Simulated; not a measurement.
# ZrSiRu: a Ru atom hops into a vacancy

Aim: the barrier for Ru11 to jump 2.87 Å into the empty Ru site beside it, in a 1×1×2 supercell of ZrSiRu with one Ru atom removed. The band relaxes its own ends first.

Method: DFT PBEsol, plane waves, PAW, scalar-relativistic, no spin polarisation.

### Step 1. The system as given

The cell holds 17 atoms (Ru5Si6Zr6): a = 6.714 Å, b = 6.714 Å, c = 7.377 Å, α = 90.00°, β = 90.00°, γ = 120.00°.

The empty site lies at (1.67, 0.00, 3.68) Å, and Ru11 starts at (-0.81, 1.43, 3.71) Å. All atoms were shaken by about 0.02 Å to break the symmetry.

As a file:

```xyz
17
Lattice="6.7142 0.0000 0.0000 -3.3571 5.8147 0.0000 0.0000 0.0000 7.3769" Properties=species:S:1:pos:R:3 pbc="T T T"
Ru    1.6777    0.0094   -0.0302
Ru    2.5089    4.3699    0.0063
Ru   -0.8055    1.4533   -0.0185
Zr    3.9022    0.0138    1.8477
Zr    1.4013    2.4030    1.8550
Zr   -1.9632    3.3588    1.8718
Si   -0.0213   -0.0075    1.8528
Si    0.0070    3.9007   -0.0135
Si    3.3697    1.9360    0.0172
Ru    2.5236    4.3720    3.6989
Ru   -0.8114    1.4332    3.7052
Zr    3.8601    0.0061    5.5802
Zr    1.4572    2.4331    5.5236
Zr   -1.9546    3.3647    5.5047
Si    0.0167   -0.0091    5.5255
Si   -0.0414    3.9023    3.6902
Si    3.3413    1.9672    3.6915
```

### Step 2. Nudged elastic band

crystal.atoms is the first end and neb.final_atoms the second, which differs in Ru11 alone.

input.yaml reads:

```yaml
crystal:
  lattice:
    - [6.71424568, -1.5e-07, 0.0]
    - [-3.35712297, 5.81470726, 0.0]
    - [0.0, 0.0, 7.37685054]
  atoms:
    - { symbol: Ru, position: [0.2506767, 0.00161239, -0.00409974] }
    - { symbol: Ru, position: [0.74943373, 0.75153257, 0.00085136] }
    - { symbol: Ru, position: [0.00499414, 0.24993799, -0.00250596] }
    - { symbol: Zr, position: [0.58236853, 0.00237727, 0.25047622] }
    - { symbol: Zr, position: [0.41533927, 0.41326397, 0.25146305] }
    - { symbol: Zr, position: [-0.00356567, 0.57764637, 0.25374236] }
    - { symbol: Si, position: [-0.00382208, -0.00129395, 0.25116809] }
    - { symbol: Si, position: [0.33645634, 0.67083829, -0.00182614] }
    - { symbol: Si, position: [0.66834637, 0.33294045, 0.00232519] }
    - { symbol: Ru, position: [0.75179776, 0.75187862, 0.5014136] }
    - { symbol: Ru, position: [0.00238503, 0.2464776, 0.50228012] }
    - { symbol: Zr, position: [0.57543479, 0.00104465, 0.75644473] }
    - { symbol: Zr, position: [0.42624418, 0.41843054, 0.74877516] }
    - { symbol: Zr, position: [-0.00178765, 0.57864635, 0.74621624] }
    - { symbol: Si, position: [0.00171284, -0.00156172, 0.74902935] }
    - { symbol: Si, position: [0.32938746, 0.67111093, 0.50023891] }
    - { symbol: Si, position: [0.66680077, 0.33830817, 0.50041612] }
kpoints:
  mp_grid: { grid: [3, 3, 2] }
magnetization:
  spin_polarized: false
scf:
  occupations: { method: gaussian, width: 0.1 }
hamiltonian:
  pseudopotentials: { kind: paw }
  xc: pbesol
basis:
  ecutwfc: 420
neb:
  images: 3
  relax_end_points: true
  climbing: true
  f_tol: 0.05
  max_iterations: 40
  order_check: false
  final_atoms:
    - { symbol: Ru, position: [0.2506767, 0.00161239, -0.00409974] }
    - { symbol: Ru, position: [0.74943373, 0.75153257, 0.00085136] }
    - { symbol: Ru, position: [0.00499414, 0.24993799, -0.00250596] }
    - { symbol: Zr, position: [0.58236853, 0.00237727, 0.25047622] }
    - { symbol: Zr, position: [0.41533927, 0.41326397, 0.25146305] }
    - { symbol: Zr, position: [-0.00356567, 0.57764637, 0.25374236] }
    - { symbol: Si, position: [-0.00382208, -0.00129395, 0.25116809] }
    - { symbol: Si, position: [0.33645634, 0.67083829, -0.00182614] }
    - { symbol: Si, position: [0.66834637, 0.33294045, 0.00232519] }
    - { symbol: Ru, position: [0.75179776, 0.75187862, 0.5014136] }
    - { symbol: Ru, position: [0.24876594, -0.00022004, 0.49891895] }
    - { symbol: Zr, position: [0.57543479, 0.00104465, 0.75644473] }
    - { symbol: Zr, position: [0.42624418, 0.41843054, 0.74877516] }
    - { symbol: Zr, position: [-0.00178765, 0.57864635, 0.74621624] }
    - { symbol: Si, position: [0.00171284, -0.00156172, 0.74902935] }
    - { symbol: Si, position: [0.32938746, 0.67111093, 0.50023891] }
    - { symbol: Si, position: [0.66680077, 0.33830817, 0.50041612] }
```

Run with:

```
$ dft run input.yaml --threads 4 --pin off --max-ram 8192MiB --backend cpu --events-out ev --progress --plain --runs-dir out
```

The program printed, cut to the lines that bear on the results:

```text
Warning: neb: disabling space-group detection — the band's intermediate images generally break the endpoint symmetry, so no spatial operation reduces the k-mesh or symmetrises the density, except that a semilocal band can use its path's symmetry ahead of convergence; time reversal is [...]
Warning: RAYON_NUM_THREADS=4 ignored (pool sized by the plan → 4); use --threads N
[...]
Pseudopotentials: kind: paw
Pseudopotential: Ru, paw, valence charge 16, recommended cutoff 420 eV (normal), Ru.paw
Pseudopotential: Zr, paw, valence charge 12, recommended cutoff 420 eV (normal), Zr.paw
Pseudopotential: Si, paw, valence charge 4, recommended cutoff 420 eV (normal), Si.paw
Functional definition: PBEsol
[...]
parallel-image band execution: 3 concurrent image workers
NEB image 0
Crystal: 17 atoms, lattice volume = 288.002 Å³
Basis set: ecut = 420 eV, 5665 PW (Γ), exchange–correlation on 90×90×100 points (8 copies of the dense FFT grid, shifted against one another)
Bands: 106, of which v1, the nominal top of the filled ones, is band 88 counted from 1 (87 counted from 0)
Symmetry: 1 space group operations
k-points: 10 of 18 (time reversal used)
[...]
SCF iter   1: F=—  HF=-57598.041697 eV  |F-HF|=—  |Δ(HF+E_count)|=         —  Δρ=8.26e-3  dr2=2.95e-1  ethr=1.77e-3  ⟨swp⟩=5.9  Hψ=3691  notcnv=0
[...]
NSCF: frozen V_eff on 10 k-points
NEB image 4
[...]
NSCF: frozen V_eff on 10 k-points
NEB end point (image 0): max|allowed force component| = 8.119e-1 eV/Å (the criterion of neb.relax_end_points is 1.000e-2)
NEB end point (image 4): max|allowed force component| = 9.068e-1 eV/Å (the criterion of neb.relax_end_points is 1.000e-2)
NEB image 0, for its relaxation
[...]
NEB image 0, for its relaxation
[...]
SCF iter   5: F=—  HF=-57597.974729 eV  |F-HF|=—  |Δ(HF+E_count)|=   1.31e-4  Δρ=1.04e-4  dr2=4.44e-5  ethr=4.21e-7  ⟨swp⟩=2.0  Hψ=1346  notcnv=0  defer=89
```

### Step 3. More of the same log

Output, continued, cut to the lines that bear on the results:

```text
SCF iter   6: F=—  HF=-57597.974188 eV  |F-HF|=—  |Δ(HF+E_count)|=   5.40e-4  Δρ=3.47e-5  dr2=4.27e-6  ethr=2.52e-8  ⟨swp⟩=2.0  Hψ=1645  notcnv=0  defer=89
[...]
NEB image 0, for its relaxation
[...]
NEB image 0, for its relaxation
[...]
NEB image 0, for its relaxation
[...]
NEB image 0
[...]
NSCF: frozen V_eff on 10 k-points
NEB end point (image 0): relaxed in 36 SCF iterations, 0.234824 eV lower, largest move of an atom 0.099 Å; not tested for a saddle point
NEB image 4, for its relaxation
[...]
NEB image 4, for its relaxation
[...]
NEB image 4, for its relaxation
[...]
NEB image 4, for its relaxation
[...]
SCF iter   3: F=—  HF=-57598.224946 eV  |F-HF|=—  |Δ(HF+E_count)|=   8.71e-4  Δρ=1.40e-4  dr2=1.10e-4  ethr=2.82e-6  ⟨swp⟩=2.0  Hψ=1380  notcnv=0  defer=41
```

### Step 4. More of the same log

The log, continued, cut to the lines that bear on the results:

```text
SCF iter   4: F=—  HF=-57598.224930 eV  |F-HF|=—  |Δ(HF+E_count)|=   1.66e-5  Δρ=3.97e-5  dr2=1.29e-5  ethr=6.24e-8  ⟨swp⟩=2.1  Hψ=1484  notcnv=0  defer=41
[...]
NEB image 4, for its relaxation
[...]
NEB image 4
[...]
NSCF: frozen V_eff on 10 k-points
NEB end point (image 4): relaxed in 37 SCF iterations, 0.225301 eV lower, largest move of an atom 0.095 Å; not tested for a saddle point
NEB image 1
[...]
NEB image 2
[...]
NEB image 3
[...]
SCF iter   8: F=-57595.802233 eV  HF=-57595.802233 eV  |F-HF|=5.16e-8  |Δ(HF+E_count)|=   5.72e-8  Δρ=4.02e-6  dr2=8.52e-8  ethr=5.68e-11  ⟨swp⟩=4.0  Hψ=3322  notcnv=0
[...]
NEB iter   1: max|band force component| = 7.983e0 eV/Å  barrier→ = 5.2894 eV  barrier← = 5.2894 eV  Δτ_max = 0.1979 Å  (52 SCF iters)
[...]
    - { symbol: Si, position: [-0.012959368989207664, -0.012694520671581366, 0.23605649429881534] }
    - { symbol: Si, position: [0.3236511542590657, 0.6776915033040826, 0.0004685672237896741] }
    - { symbol: Si, position: [0.6774309691339759, 0.32391378849068986, 0.00041572921002066545] }
    - { symbol: Ru, position: [0.7670837442438008, 0.76734469124586, 0.49929531767823554] }
    - { symbol: Ru, position: [0.18560954038844274, 0.1858654515643133, 0.5007505749867337] }
    - { symbol: Zr, position: [0.5757053004574146, -0.0034758945014626607, 0.7365921705786955] }
    - { symbol: Zr, position: [0.41791907876505496, 0.4182111454737188, 0.7768339262732339] }
    - { symbol: Zr, position: [-0.003670242038024407, 0.5760089277624733, 0.7365917290276017] }
    - { symbol: Si, position: [-0.014886769081685994, -0.014618462664934257, 0.7643650303074255] }
    - { symbol: Si, position: [0.3449505890021639, 0.6366912980511663, 0.5002613561745605] }
    - { symbol: Si, position: [0.636437990955722, 0.3452131241730074, 0.5003110339443941] }
```

Wall time 2.7 min (4 threads of Intel Xeon 6975P-C (Granite Rapids), shared host); peak memory 1.8 GiB.

### Step 5. What the band shows

Images 0 and 4 are the ends. Energies count from image 0; the path length is the program's own measure over all atoms.

```tsv
image	path (Å)	energy (eV)	Ru11 x y z (Å)	band force (eV/Å)
0	0.000	0.0000	-0.83 1.42 3.69	-
1	0.799	1.2784	-0.12 1.32 3.69	0.017
2*	1.598	2.1463	0.62 1.08 3.69	0.045
3	2.397	1.2776	1.20 0.56 3.69	0.019
4	3.196	0.0000	1.64 0.00 3.69	-
```

The star marks the climbing image.

image, energy (eV) and a bar:
```
        0      0.000 
        1      1.278 ##################
        2      2.146 ##############################
        3      1.278 ##################
        4      0.000
```

The top of the band by iteration:

```tsv
iteration	highest image above image 0 (eV)	largest band force (eV/Å)
1	5.2894	7.983
2	3.6714	5.001
3	2.5015	1.586
4	2.2151	0.416
5	2.1804	0.226
6	2.1506	0.125
7	2.1463	0.045
```

Positions of all images (Å):

```xyz
17
Lattice="6.714 0.000 0.000 -3.357 5.815 0.000 0.000 0.000 7.377" Properties=species:S:1:pos:R:3 pbc="T T T" image=0 dE=0.0000
Ru    1.615    0.001    0.003
Ru    2.502    4.398    0.005
Ru   -0.854    1.419   -0.001
Zr    3.915    0.001    1.857
Zr    1.396    2.392    1.847
Zr   -1.961    3.425    1.847
Si    0.014    0.003    1.893
Si   -0.003    3.874    0.003
Si    3.354    1.942    0.003
Ru    2.532    4.394    3.689
Ru   -0.825    1.423    3.694
Zr    3.915    0.001    5.525
Zr    1.397    2.392    5.536
Zr   -1.961    3.424    5.536
Si    0.016   -0.001    5.489
Si    0.030    3.834    3.691
Si    3.387    1.983    3.691
17
Lattice="6.714 0.000 0.000 -3.357 5.815 0.000 0.000 0.000 7.377" Properties=species:S:1:pos:R:3 pbc="T T T" image=1 dE=1.2784
Ru    1.646   -0.007    0.001
Ru    2.494    4.361    0.007
Ru   -0.849    1.430   -0.001
Zr    3.903    0.001    1.908
Zr    1.379    2.399    1.731
Zr   -1.963    3.370    1.927
Si    0.001   -0.060    1.781
Si   -0.075    3.924    0.003
Si    3.414    1.913    0.003
Ru    2.613    4.408    3.686
Ru   -0.120    1.321    3.693
Zr    3.902    0.000    5.474
Zr    1.380    2.401    5.651
Zr   -1.962    3.369    5.455
Si   -0.002   -0.067    5.601
Si    0.142    3.813    3.691
Si    3.186    1.972    3.691
17
Lattice="6.714 0.000 0.000 -3.357 5.815 0.000 0.000 0.000 7.377" Properties=species:S:1:pos:R:3 pbc="T T T" image=2 dE=2.1463
Ru    1.652   -0.010   -0.002
Ru    2.503    4.339    0.009
Ru   -0.837    1.427   -0.002
Zr    3.879   -0.020    1.948
Zr    1.399    2.425    1.652
Zr   -1.959    3.350    1.948
Si   -0.044   -0.074    1.741
Si   -0.102    3.941    0.003
Si    3.461    1.883    0.003
Ru    2.574    4.462    3.683
Ru    0.622    1.081    3.694
Zr    3.877   -0.020    5.434
Zr    1.402    2.432    5.731
Zr   -1.958    3.349    5.434
Si   -0.051   -0.085    5.639
Si    0.179    3.702    3.690
Si    3.114    2.007    3.691
17
Lattice="6.714 0.000 0.000 -3.357 5.815 0.000 0.000 0.000 7.377" Properties=species:S:1:pos:R:3 pbc="T T T" image=3 dE=1.2776
Ru    1.660   -0.019   -0.001
Ru    2.527    4.342    0.006
Ru   -0.831    1.424    0.000
Zr    3.898   -0.013    1.926
Zr    1.386    2.395    1.731
Zr   -1.954    3.382    1.908
Si   -0.055   -0.028    1.780
Si   -0.053    3.914    0.002
Si    3.434    1.899    0.002
Ru    2.509    4.469    3.686
Ru    1.202    0.558    3.693
Zr    3.896   -0.014    5.454
Zr    1.386    2.397    5.651
Zr   -1.953    3.381    5.473
Si   -0.060   -0.034    5.600
Si    0.112    3.747    3.690
Si    3.229    2.031    3.690
17
Lattice="6.714 0.000 0.000 -3.357 5.815 0.000 0.000 0.000 7.377" Properties=species:S:1:pos:R:3 pbc="T T T" image=4 dE=0.0000
Ru    1.653   -0.030   -0.002
Ru    2.555    4.368    0.005
Ru   -0.809    1.400    0.001
Zr    3.944    0.016    1.845
Zr    1.371    2.407    1.845
Zr   -1.959    3.393    1.855
Si   -0.006    0.016    1.892
Si    0.003    3.877    0.002
Si    3.354    1.936    0.001
Ru    2.537    4.391    3.686
Ru    1.642   -0.002    3.693
Zr    3.943    0.016    5.534
Zr    1.371    2.407    5.534
Zr   -1.960    3.392    5.524
Si   -0.012    0.013    5.487
Si    0.020    3.926    3.690
Si    3.303    1.945    3.689
```

### Step 6. Results

```
                    quantity                                                                   value
      relaxation of the ends  0.235 eV lower, moves up to 0.10 Å; 0.225 eV lower, moves up to 0.10 Å
            barrier forwards                                                                 2.15 eV
           barrier backwards                                                                 2.15 eV
second end relative to first                                                                0.000 eV
               highest image                                                   2 of 0 to 4, climbing
             band iterations                                                                       7
```

In words: The barrier from the first end is 2.15 eV, 83 times kT at 300 K, which at an assumed attempt frequency of 10^13 s⁻¹ means a rate near 10^-23 s⁻¹. Both ends agree in energy to 1 meV; they were built as equivalent. The input switches the test of curvatures off, so the top was not shown to be a first-order saddle. The cell of 17 atoms is small, so the barrier is not converged with size.
